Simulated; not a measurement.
# BGePH (doublet): trial inputs and their diagnosis at distance Ge2–H4 = 4.299 Å

3 inputs are run for BGePH (doublet) as typed; the log has to tell whether the result can be used and what must change.

The runs use an electronic-structure code, Gaussian basis; the settings change from run to run.

21 further runs of the same task are left out: 2 for a mislabelled method, 13 that didn't finish, 6 set aside as unsound or not needed.

**1. The geometry**

The geometry derives from a PBE0/def2-TZVP stationary point (not a proven minimum). One bond is set to the value named and the two fragments are kept rigid. No spin-orbit coupling is included. The filled d shell of Ge may be among the frozen orbitals whatever the setting's name suggests; the logs give the count.

4 atoms, charge 0, spin multiplicity 2.

Atoms are counted from 1 here; the program's logs count them from 0.

Bond lengths: B1–Ge2 2.043 Å, B1–P3 1.739 Å, Ge2–P3 2.391 Å. Angles: Ge2–B1–P3 78.0°, B1–Ge2–P3 45.3°, B1–P3–Ge2 56.7°.

Coordinates:

| atom | x (Å) | y (Å) | z (Å) |
| --- | --- | --- | --- |
| B1 | 0.0000 | -1.2708 | -0.8072 |
| Ge2 | 0.0000 | 0.0093 | 0.7845 |
| P3 | 0.0000 | 0.2816 | -1.5913 |
| H4 | 0.0000 | 4.3019 | 1.0192 |

**2. Attempt 1**

in.yaml reads:

```yaml
crystal:
  periodic: [false, false, false]
  atoms:
    - {symbol: B, position_ang: [0.000000, -1.270805, -0.807219]}
    - {symbol: Ge, position_ang: [0.000000, 0.009347, 0.784522]}
    - {symbol: P, position_ang: [0.000000, 0.281644, -1.591286]}
    - {symbol: H, position_ang: [0.000000, 4.301938, 1.019177]}
basis:
  gaussian: {orbitals: def2-SVP}
magnetization: {spin_polarized: false, initial_magnetization: 1}
correlation: {method: fic_mrcisd_q, electrons: outside_noble_gas, active_space: {window: {electrons: 3, orbitals: 3}, places: [1, 2]}}
```

Started as:

```sh
$ dft run in.yaml --threads 1 --pin off --events-out ev --progress --plain --max-ram 2393MiB
```

Log:

```text
Error: invalid value for `correlation.active_space`: name one of window, places and ras
```

Wall time 0.06 s (1 thread of AMD EPYC 7R43, shared host).

Diagnosis: The run was refused. The active space is defined twice. Cure: keep one definition.

**3. Attempt 2**

in.yaml reads:

```yaml
crystal:
  periodic: [false, false, false]
  atoms:
    - {symbol: B, position_ang: [0.000000, -1.270805, -0.807219]}
    - {symbol: Ge, position_ang: [0.000000, 0.009347, 0.784522]}
    - {symbol: P, position_ang: [0.000000, 0.281644, -1.591286]}
    - {symbol: H, position_ang: [0.000000, 4.301938, 1.019177]}
basis:
  gaussian: {orbitals: STO-3G}
magnetization: {spin_polarized: true, initial_magnetization: 2}
hamiltonian: {xc: hf}
accuracy: high
scf: {lower_state_search: full}
output: {orbitals: {seedname: orbitals}}
```

The command is unchanged.

Log:

```text
Error: a molecule whose nuclei and cores have a total charge of 53 cannot have a net charge of 0 together with 2 unpaired electrons
```

Wall time 0.06 s (1 thread of AMD EPYC 7R43, shared host).

What is wrong: The run was refused. The number of unpaired electrons doesn't fit the electron count. To mend it, make charge and initial_magnetization agree.

**4. Attempt 3**

in.yaml reads:

```yaml
crystal:
  periodic: [false, false, false]
  atoms:
    - {symbol: B, position_ang: [0.000000, -1.270805, -0.807219]}
    - {symbol: Ge, position_ang: [0.000000, 0.009347, 0.784522]}
    - {symbol: P, position_ang: [0.000000, 0.281644, -1.591286]}
    - {symbol: H, position_ang: [0.000000, 4.301938, 1.019177]}
basis:
  gaussian: {orbitals: STO-3G, point_charges: [{charge: -1.00, position_ang: [2.670, 0.952, 0.413]}]}
magnetization: {spin_polarized: false, initial_magnetization: 1}
correlation: {method: full_ci, electrons: all}
accuracy: high
```

Same command.

Log:

```text
Error: YAML parse error: error: line 11 column 23: unknown variant `full_ci`, expected one of mp2, rpa, ccsd, ccsd_t, bccd, bccd_t, ccsdt, ccsdt_q, ccsdt_q_b, ccsdtq, fci, sc_nevpt2, fic_nevpt4_sd, fic_mrcisd_q, fic_mrcisd_q_relaxed
  --> <input>:11:23
   |
 9 |   gaussian: {orbitals: STO-3G, point_charges: [{charge: -1.00, position_ang: [2.670, 0.…
10 | magnetization: {spin_polarized: false, initial_magnetization: 1}
11 | correlation: {method: full_ci, electrons: all}
   |                       ^ unknown variant `full_ci`, expected one of mp2, rpa, ccsd, ccsd_t, bccd, bccd_t, ccsdt, ccsdt_q, ccsdt_q_b, ccsdtq, fci, sc_nevpt2, fic_nevpt4_sd, fic_mrcisd_q, fic_mrcisd_q_relaxed
12 | accuracy: high
   |
```

Run time: 0.03 s. Hardware: 1 thread of AMD EPYC 7R43, shared host.

What is wrong: The run was refused. The method's name isn't one that the program knows. Cure: name one from the list in the message.

**5. Summary**

| attempt | level | ended | cause | time |
| --- | --- | --- | --- | --- |
| 1 | MRCISD+Q(3,3)/def2-SVP | refused | the active space is defined twice | 0.06 s |
| 2 | HF/STO-3G | refused | the number of unpaired electrons doesn't fit the electron count | 0.06 s |
| 3 | 'full_ci'/STO-3G | refused | the method's name isn't one that the program knows | 0.03 s |

3 refused.
